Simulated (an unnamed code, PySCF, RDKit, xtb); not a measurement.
# Solving CH2NaOSi−, step by step, part 2 of 2

Given the formula CH2NaOSi− (charge -1) and nothing else, which arrangement of the atoms is the most stable in the gas at 298.15 K, and what are its properties?

xtb, the unnamed code and PySCF; isolated molecules. The steps go on from the part before.

### Step 12. c633at at CCSD(T)/def2-SVPD

Input file input.yaml:

```yaml
crystal:
  periodic: [false, false, false]
  atoms:
    - {symbol: C, position_ang: [1.488342, -0.415652, -0.523426]}
    - {symbol: Na, position_ang: [-0.436118, 1.756395, -4.744615]}
    - {symbol: O, position_ang: [0.279445, 1.108495, -2.853172]}
    - {symbol: Si, position_ang: [0.705869, 0.903816, -1.336153]}
    - {symbol: H, position_ang: [1.797645, -1.335538, -1.031776]}
    - {symbol: H, position_ang: [1.689964, -0.341065, 0.547762]}
basis:
  gaussian:
    orbitals: def2-SVPD
total_charge: -1
magnetization:
  spin_polarized: true
  initial_magnetization: 2
correlation:
  method: ccsd_t
  frozen_orbitals: {Si: 5, O: 1, H: 0, Na: 1, C: 1}
scf:
  omitted_lower_state_checks: [cluster_reference]
```

Command:

```bash
$ dft run input.yaml --threads 2 --pin off --max-ram 4350MiB --events-out events.jsonl --progress --plain --runs-dir runs
```

The program printed, shortened:

```text
Warning: RAYON_NUM_THREADS=2 ignored (pool sized by the plan → 2); use --threads N
Functional definition: HF
  name "HF"
[...]
970 factors; integrals over basis functions are off by at most 1.3e-3 eV
[...]
mean field -15359.78240097 eV, -564.4615920014 hartree, gradient 2.0e-6 eV, S^2 2.052584; 5 other end points of the search recorded, 0 dependent functions left out
8 core orbitals not correlated: weight in the atoms' cores, before any rotation towards them, 1.000 or more for the frozen orbitals, at most 0.000 for the correlated occupied ones
reference -15359.78240097 eV, -564.4615920014 hartree; 14, 12 occupied and 79, 81 virtual orbitals, 970 factors
second order -11.95722032 eV of doubles, -0.00000000 eV of singles
cycle   1  -11.93297051 eV  change    2.4e-2 eV  update   1.2e-1
[...]
cycle  13  -12.46969887 eV  change    2.0e-6 eV  update   1.2e-5
perturbative correction -0.52676286 eV, -0.0193581781 hartree
Total energy: -15372.77886271 eV, -564.9392031608 hartree
Checks for a lower state left out: cluster_reference
```

Run time: 23 s. Hardware: 2 threads of Arm Neoverse V2, shared host; peak memory 0.87 GiB.

For c633a, c713a the log finds that unrestricted Hartree-Fock orbitals lie lower, a sign to watch the closed-shell reference there.

### Step 13. Putting it together

Energies in kcal/mol from c633a; G adds the thermal terms to the CCSD(T)/def2-SVPD + MP2/def2-TZVPPD - MP2/def2-SVPD energy.

```
 label                SMILES     spin  PBE0-D3(BJ)/def2-SVPD  HF/def2-SVPD  MP2/def2-SVPD  CCSD(T)/def2-SVPD + MP2/def2-TZVPPD - MP2/def2-SVPD    G  share at equilibrium     T1
 c633a  [CH2]1[Na][O][Si]1 ‡  singlet                    0.0           0.0            0.0                                                  0.0  0.0               100.0 %  0.027
 c713a    [CH2][Si][O][Na] ‡  singlet                    8.5           8.2            9.6                                                  8.2  8.0               < 0.1 %  0.028
c633at        C=[Si-][O][Na]  triplet                    8.1         -15.8            8.6                                                 11.4  9.7               < 0.1 %  0.022
```

‡ marks the bonded skeleton alone, with all bonds drawn single: no Lewis structure was assigned that passes a check against the bond lengths.

Lowest found: c633a, `[CH2]1[Na][O][Si]1` ‡, a singlet of point group C1. Bond lengths: C1–Na2 2.416 Å, Na2–O3 2.166 Å, C1–Si4 1.847 Å, O3–Si4 1.636 Å, C1–H5 1.114 Å, C1–H6 1.101 Å. Some angles: C1–Na2–O3 75.4°, Na2–C1–Si4 78.3°, Na2–O3–Si4 90.6°, C1–Si4–O3 107.3°, Na2–C1–H5 81.6°, Na2–C1–H6 144.6°.

```xyz
6

C     1.0630   -0.3181   -1.0973
Na   -0.0084    0.0779   -3.2267
O     0.7516    2.0161   -2.6282
Si    0.8514    1.5166   -1.0732
H     1.8602   -0.7274   -1.7588
H     1.0074   -0.8887   -0.1571
```

‡ marks the bonded skeleton alone, with all bonds drawn single: no Lewis structure was assigned that passes a check against the bond lengths.

### Step 14. Density, orbitals and dipole (PBE0/def2-TZVPD)

Input file input.yaml:

```yaml
crystal:
  periodic: [false, false, false]
  atoms:
    - symbol: C
      position_ang: [1.062965, -0.318062, -1.097264]
    - symbol: Na
      position_ang: [-0.008425, 0.077911, -3.226749]
    - symbol: O
      position_ang: [0.751623, 2.016102, -2.628213]
    - symbol: Si
      position_ang: [0.851405, 1.516603, -1.073167]
    - symbol: H
      position_ang: [1.860180, -0.727432, -1.758842]
    - symbol: H
      position_ang: [1.007399, -0.888671, -0.157145]
basis:
  gaussian:
    orbitals: def2-TZVPD
hamiltonian:
  xc: {name: PBE0}
output:
  forces: true
  orbitals: {seedname: orbitals}
total_charge: -1
```

Command:

```bash
$ dft run input.yaml --threads 2 --pin off --max-ram 4350MiB --events-out events.jsonl --progress --plain --runs-dir runs
```

The program printed, shortened:

```text
Warning: RAYON_NUM_THREADS=2 ignored (pool sized by the plan → 2); use --threads N
[... 2 set-up lines as earlier in the session ...]
[...]
1086 factors; their error is unknown
[...]
mean field -15403.22135892 eV, -566.0579442618 hartree, gradient 2.2e-5 eV, S^2 0.000000; 0 other end points of the search recorded, 0 dependent functions left out
[...]
reference -15403.22140304 eV, -566.0579458833 hartree; 21, 21 occupied and 152, 152 virtual orbitals, 1086 factors
[...]
Atom 1 at    -0.008425     0.077911    -3.226749 Å, force     0.021225     0.015456     0.017179 eV/Å
Atom 2 at     0.751623     2.016102    -2.628213 Å, force     0.042330    -0.269273     0.916964 eV/Å
Atom 3 at     0.851405     1.516603    -1.073167 Å, force    -0.026844     0.017461    -0.958643 eV/Å
Atom 4 at     1.860180    -0.727432    -1.758842 Å, force    -0.169794     0.076729     0.135025 eV/Å
Atom 5 at     1.007399    -0.888671    -0.157145 Å, force     0.017745     0.133297    -0.212438 eV/Å
Dipole moment:    -0.282366    -0.561352    -0.890856 e Å
```

Run time: 3.9 s. Hardware: 2 threads of Arm Neoverse V2, shared host.

### Step 15. Frequencies after a tight-binding relaxation (GFN2-xTB)

Input file start.xyz:

```xyz
6
c633a
C      1.062965    -0.318062    -1.097264
Na    -0.008425     0.077911    -3.226749
O      0.751623     2.016102    -2.628213
Si     0.851405     1.516603    -1.073167
H      1.860180    -0.727432    -1.758842
H      1.007399    -0.888671    -0.157145
```

Command:

```bash
$ xtb start.xyz --gfn 2 --ohess tight --chrg -1
```

The program printed, shortened:

```text
[...]
         ::                     SUMMARY                     ::
         :::::::::::::::::::::::::::::::::::::::::::::::::::::
         :: total energy              -9.309814831574 Eh    ::
         :: gradient norm              0.000113876404 Eh/a0 ::
         :: HOMO-LUMO gap              1.301407937274 eV    ::
         ::.................................................::
         :: SCC energy                -9.381346948222 Eh    ::
         :: -> isotropic ES            0.225436370344 Eh    ::
         :: -> anisotropic ES          0.002243696368 Eh    ::
         :: -> anisotropic XC         -0.004331376172 Eh    ::
         :: -> dispersion             -0.003985850187 Eh    ::
         :: repulsion energy           0.071532116648 Eh    ::
         :: add. restraining           0.000000000000 Eh    ::
         :: total charge              -1.000000000000 e     ::
         :::::::::::::::::::::::::::::::::::::::::::::::::::::
[...]
          | TOTAL ENERGY               -9.309814831559 Eh   |
          | TOTAL ENTHALPY             -9.277423221273 Eh   |
          | TOTAL FREE ENERGY          -9.313421607815 Eh   |
          | GRADIENT NORM               0.000114033882 Eh/α |
[...]
```

### Step 16. Electronic excitations (TD-B3LYP/def2-SVPD)

An in-house driver calls PySCF's response routines at TD-B3LYP/def2-SVPD; it has no typed input.

The program printed:

```text
coarse grid: 6664 points
cycle   1  E = -565.7413989809  dE =  3.172e-01  |g| = 1.145e+00  |ddm| = 2.733e+00
cycle   2  E = -557.0709073540  dE =  8.670e+00  |g| = 3.360e+00  |ddm| = 2.737e+01
cycle   3  E = -565.8341889130  dE = -8.763e+00  |g| = 8.525e-01  |ddm| = 2.714e+01
cycle   4  E = -566.0130753123  dE = -1.789e-01  |g| = 4.692e-01  |ddm| = 1.472e+00
cycle   5  E = -566.0624101337  dE = -4.933e-02  |g| = 2.369e-01  |ddm| = 1.598e+00
cycle   6  E = -566.0827369004  dE = -2.033e-02  |g| = 9.660e-02  |ddm| = 7.965e-01
cycle   7  E = -566.0854136960  dE = -2.677e-03  |g| = 2.460e-02  |ddm| = 2.010e-01
cycle   8  E = -566.0856093494  dE = -1.957e-04  |g| = 5.188e-03  |ddm| = 6.839e-02
cycle   9  E = -566.0856185158  dE = -9.166e-06  |g| = 9.226e-04  |ddm| = 2.059e-02
final grid: 56400 points
cycle  10  E = -566.1603785187  dE = -9.163e-06  |g| = 5.730e-03  |ddm| = 4.549e-02
cycle  11  E = -566.1603334611  dE =  4.506e-05  |g| = 1.527e-02  |ddm| = 1.951e-02
cycle  12  E = -566.1603856701  dE = -5.221e-05  |g| = 5.622e-04  |ddm| = 1.329e-02
cycle  13  E = -566.1603857607  dE = -9.060e-08  |g| = 1.334e-04  |ddm| = 1.094e-03
cycle  14  E = -566.1603857658  dE = -5.124e-09  |g| = 8.639e-05  |ddm| = 5.407e-04
cycle  15  E = -566.1603857681  dE = -2.279e-09  |g| = 2.788e-05  |ddm| = 1.738e-04
cycle  16  E = -566.1603857683  dE = -2.408e-10  |g| = 9.270e-06  |ddm| = 1.202e-04
converged SCF energy = -566.1603857683

Static polarisability (au): isotropic 207.918, principal 136.795 146.327 340.632

Singlet excitations
state   eV       nm        f      main configurations
  1   1.3374    927.1   0.18653   H->L 0.96
  2   1.9245    644.2   0.05092   H-1->L 0.59, H->L+1 0.39
  3   1.9866    624.1   0.10006   H->L+1 0.61, H-1->L 0.38
  4   2.1101    587.6   0.13633   H->L+2 0.97
  5   2.6308    471.3   0.03118   H->L+3 0.93
  6   2.9109    425.9   0.00050   H-1->L+1 0.97
  7   3.0719    403.6   0.03636   H-1->L+2 0.96
  8   3.2894    376.9   0.01282   H->L+4 0.94

Triplet excitations (Tamm-Dancoff, eV): 0.6917 1.6514 1.9116
```

The roots found:

| excited state | energy (eV) | strength |
| --- | --- | --- |
| 1 | 1.337 | 0.1865 |
| 2 | 1.925 | 0.0509 |
| 3 | 1.987 | 0.1001 |
| 4 | 2.110 | 0.1363 |
| 5 | 2.631 | 0.0312 |
| 6 | 2.911 | 0.0005 |
| 7 | 3.072 | 0.0364 |
| 8 | 3.289 | 0.0128 |

### Step 17. NMR shieldings (GIAO PBE0/pcSseg-1)

An in-house driver calls PySCF's response routines at GIAO PBE0/pcSseg-1; it has no typed input.

The program printed:

```text
coarse grid: 6664 points
cycle   1  E = -565.6200630800  dE =  2.984e-01  |g| = 1.125e+00  |ddm| = 2.313e+00
cycle   2  E = -561.7286985960  dE =  3.891e+00  |g| = 3.257e+00  |ddm| = 9.725e+00
cycle   3  E = -565.8009634446  dE = -4.072e+00  |g| = 6.317e-01  |ddm| = 9.664e+00
cycle   4  E = -565.8696739558  dE = -6.871e-02  |g| = 4.451e-01  |ddm| = 1.055e+00
cycle   5  E = -565.9236460740  dE = -5.397e-02  |g| = 9.049e-02  |ddm| = 6.577e-01
cycle   6  E = -565.9261572554  dE = -2.511e-03  |g| = 4.614e-02  |ddm| = 2.586e-01
cycle   7  E = -565.9268731378  dE = -7.159e-04  |g| = 1.150e-02  |ddm| = 1.096e-01
cycle   8  E = -565.9269150081  dE = -4.187e-05  |g| = 2.311e-03  |ddm| = 1.789e-02
cycle   9  E = -565.9269167763  dE = -1.768e-06  |g| = 3.563e-04  |ddm| = 4.087e-03
final grid: 56400 points
cycle  10  E = -565.9619260511  dE =  5.985e-06  |g| = 1.123e-02  |ddm| = 1.250e-02
cycle  11  E = -565.9617943062  dE =  1.317e-04  |g| = 2.674e-02  |ddm| = 2.777e-02
cycle  12  E = -565.9619513835  dE = -1.571e-04  |g| = 1.385e-03  |ddm| = 2.143e-02
cycle  13  E = -565.9619516953  dE = -3.118e-07  |g| = 3.259e-04  |ddm| = 1.216e-03
cycle  14  E = -565.9619517292  dE = -3.385e-08  |g| = 1.247e-04  |ddm| = 7.028e-04
cycle  15  E = -565.9619517336  dE = -4.443e-09  |g| = 2.458e-05  |ddm| = 1.601e-04
cycle  16  E = -565.9619517338  dE = -1.746e-10  |g| = 6.921e-06  |ddm| = 5.029e-05
converged SCF energy = -565.9619517338

GIAO shielding tensors (ppm)
atom      isotropic    diamagn.    paramagn.     s11        s22        s33       span
  0 C      118.093     254.274    -136.182    -13.545    127.442    240.382    253.927
  1 Na     560.450     632.097     -71.647    537.360    562.882    581.108     43.749
  2 O      -51.147     397.767    -448.914   -350.245   -107.052    303.857    654.102
  3 Si     128.569     879.390    -750.821    -89.288    121.093    353.903    443.191
  4 H       27.992      31.505      -3.513     19.435     29.637     34.905     15.470
  5 H       29.650      32.687      -3.037     22.752     28.180     38.018     15.266
```

Isotropic shieldings (absolute, not shifts):

| atoms | shielding (ppm) |
| --- | --- |
| C1 | 118.1 |
| Na2 | 560.5 |
| O3 | -51.1 |
| Si4 | 128.6 |
| H5 | 27.99 |
| H6 | 29.65 |

### Step 18. One electron fewer at the same geometry (PBE0/def2-TZVPD)

Input file input.yaml:

```yaml
crystal:
  periodic: [false, false, false]
  atoms:
    - {symbol: C, position_ang: [1.062965, -0.318062, -1.097264]}
    - {symbol: Na, position_ang: [-0.008425, 0.077911, -3.226749]}
    - {symbol: O, position_ang: [0.751623, 2.016102, -2.628213]}
    - {symbol: Si, position_ang: [0.851405, 1.516603, -1.073167]}
    - {symbol: H, position_ang: [1.860180, -0.727432, -1.758842]}
    - {symbol: H, position_ang: [1.007399, -0.888671, -0.157145]}
basis:
  gaussian:
    orbitals: def2-TZVPD
hamiltonian:
  xc: pbe0
magnetization:
  spin_polarized: true
  initial_magnetization: 1
```

Command:

```bash
$ dft run input.yaml --threads 2 --pin off --max-ram 4350MiB --events-out events.jsonl --progress --plain --runs-dir runs
```

The program printed, shortened:

```text
Warning: RAYON_NUM_THREADS=2 ignored (pool sized by the plan → 2); use --threads N
[... 2 set-up lines as earlier in the session ...]
[...]
1086 factors; their error is unknown
[...]
mean field -15402.01735872 eV, -566.0136980707 hartree, gradient 3.3e-5 eV, S^2 0.767570; 2 other end points of the search recorded, 0 dependent functions left out
reference -15402.01740666 eV, -566.0136998322 hartree; 21, 20 occupied and 152, 153 virtual orbitals, 1086 factors
Total energy: -15402.01740666 eV, -566.0136998322 hartree
```

It took 7.5 s on 2 threads of Arm Neoverse V2, shared host.

Difference from the parent: 1.20 eV.

### Step 19. The triplet at the same geometry (PBE0/def2-TZVPD)

input.yaml: that of step 18 with these lines changed.

```diff
@@ -12,6 +12,7 @@
     orbitals: def2-TZVPD
-hamiltonian:
-  xc: pbe0
+total_charge: -1
 magnetization:
   spin_polarized: true
-  initial_magnetization: 1
+  initial_magnetization: 2
+hamiltonian:
+  xc: {name: PBE0}
```

Command:

```bash
$ dft run input.yaml --threads 2 --pin off --max-ram 4350MiB --events-out events.jsonl --progress --plain --runs-dir runs
```

The program printed, shortened:

```text
Warning: RAYON_NUM_THREADS=2 ignored (pool sized by the plan → 2); use --threads N
[... 2 set-up lines as earlier in the session ...]
[...]
1086 factors; their error is unknown
[...]
mean field -15402.38368654 eV, -566.0271603699 hartree, gradient 1.0e-5 eV, S^2 2.029203; 8 other end points of the search recorded, 0 dependent functions left out
reference -15402.38374253 eV, -566.0271624274 hartree; 22, 20 occupied and 151, 153 virtual orbitals, 1086 factors
Total energy: -15402.38374253 eV, -566.0271624274 hartree
```

It took 13 s on 2 threads of Arm Neoverse V2, shared host; peak memory 0.6 GiB.

It lies 0.84 eV above the singlet.

### Step 20. Stability of the closed-shell solution (PBE0/def2-SVP)

Input file calc.py:

```python
from pyscf import gto, dft

system = gto.Mole()
system.atom = [
    ('C', (1.062965, -0.318062, -1.097264)),
    ('Na', (-0.008425, 0.077911, -3.226749)),
    ('O', (0.751623, 2.016102, -2.628213)),
    ('Si', (0.851405, 1.516603, -1.073167)),
    ('H', (1.860180, -0.727432, -1.758842)),
    ('H', (1.007399, -0.888671, -0.157145)),
]
system.max_memory = 3100
system.charge = -1
system.verbose = 3
system.basis = 'def2-svp'
system.build()

ks = dft.RKS(system)
ks.xc = 'pbe0'
ks = ks.density_fit(auxbasis='def2-universal-jkfit')
ks.max_cycle = 100
ks.grids.level = 3
ks.kernel()
if not ks.converged:
    ks = ks.newton().run(ks.mo_coeff, ks.mo_occ)

e_final = ks.e_tot
print('Final energy', e_final)
mo_i, mo_e, stable_i, stable_e = ks.stability(internal=True, external=True, return_status=True)
print('stable: internal', stable_i, 'external', stable_e)
```

Command:

```bash
$ OMP_NUM_THREADS=2 python calc.py
```

The program printed:

```text
converged SCF energy = -565.744635806606
Final energy -565.7446358066059
<class 'pyscf.df.df_jk.DFRKS'> wavefunction is stable in the internal stability analysis
<class 'pyscf.df.df_jk.DFRKS'> wavefunction is stable in the real -> complex stability analysis
<class 'pyscf.df.df_jk.DFRKS'> wavefunction has an RHF/RKS -> UHF/UKS instability
stable: internal True external False
```

The stability test flags a direction of broken symmetry, so one determinant of this kind may describe the structure poorly.

### Step 21. Summary of results

The summary covers parts 1 to 2.

| quantity | value |
| --- | --- |
| lowest structure found | [CH2]1[Na][O][Si]1 ‡, singlet, C1 |
| next finalist | [CH2][Si][O][Na] ‡, singlet, 8.0 kcal/mol higher in G |
| share at equilibrium, among the finalists | 100.0 % |
| funnel | 127 starts, 69 minima at GFN2-xTB, 17 screening runs, 4 rescued, 6 relaxed, 3 ranked |
| harmonic wavenumbers, lowest and highest (PBE0-D3(BJ)/def2-SVPD) | 179 and 3122 cm⁻¹ |
| rotational constants, same geometry | 0.252, 0.1686, 0.1059 cm⁻¹ |
| HOMO energy (PBE0/def2-TZVPD) | 0.12 eV |
| LUMO energy (PBE0/def2-TZVPD) | 1.79 eV |
| HOMO–LUMO gap (to an unbound level, set by the basis) (PBE0/def2-TZVPD) | 1.67 eV |
| lowest excitation (TD-B3LYP/def2-SVPD) | 1.34 eV (f = 0.187) |
| lowest triplet excitation, same level, Tamm-Dancoff | 0.69 eV |
| vertical detachment energy | 1.20 eV |
| vertical triplet less singlet | +0.84 eV |

The lowest structure found is `[CH2]1[Na][O][Si]1` ‡. The next finalist is drawn with the same bonds, or is the same ion pair with the metal elsewhere. PBE0-D3(BJ)/def2-SVPD and MP2/def2-SVPD already put its bonding pattern lowest among the structures in one piece; HF/def2-SVPD favours the triplet C=[Si-][O][Na]. A large T1 diagnostic among the finalists warns that one reference determinant may not suffice. It concerns: the winner; the finalist [CH2][Si][O][Na] ‡ (singlet). In an anion, excitations above the detachment energy lie in the continuum and hang on the basis, so they needn't be bound states. The stability test flags a direction of broken symmetry, so one determinant of this kind may describe the structure poorly. The search is not exhaustive (a finite list of starts, one conformer a finalist), so a lower isomer can't be ruled out. Patterns outside the rules of the enumeration were met only by chance.

‡ marks the bonded skeleton alone, with all bonds drawn single: no Lewis structure was assigned that passes a check against the bond lengths.
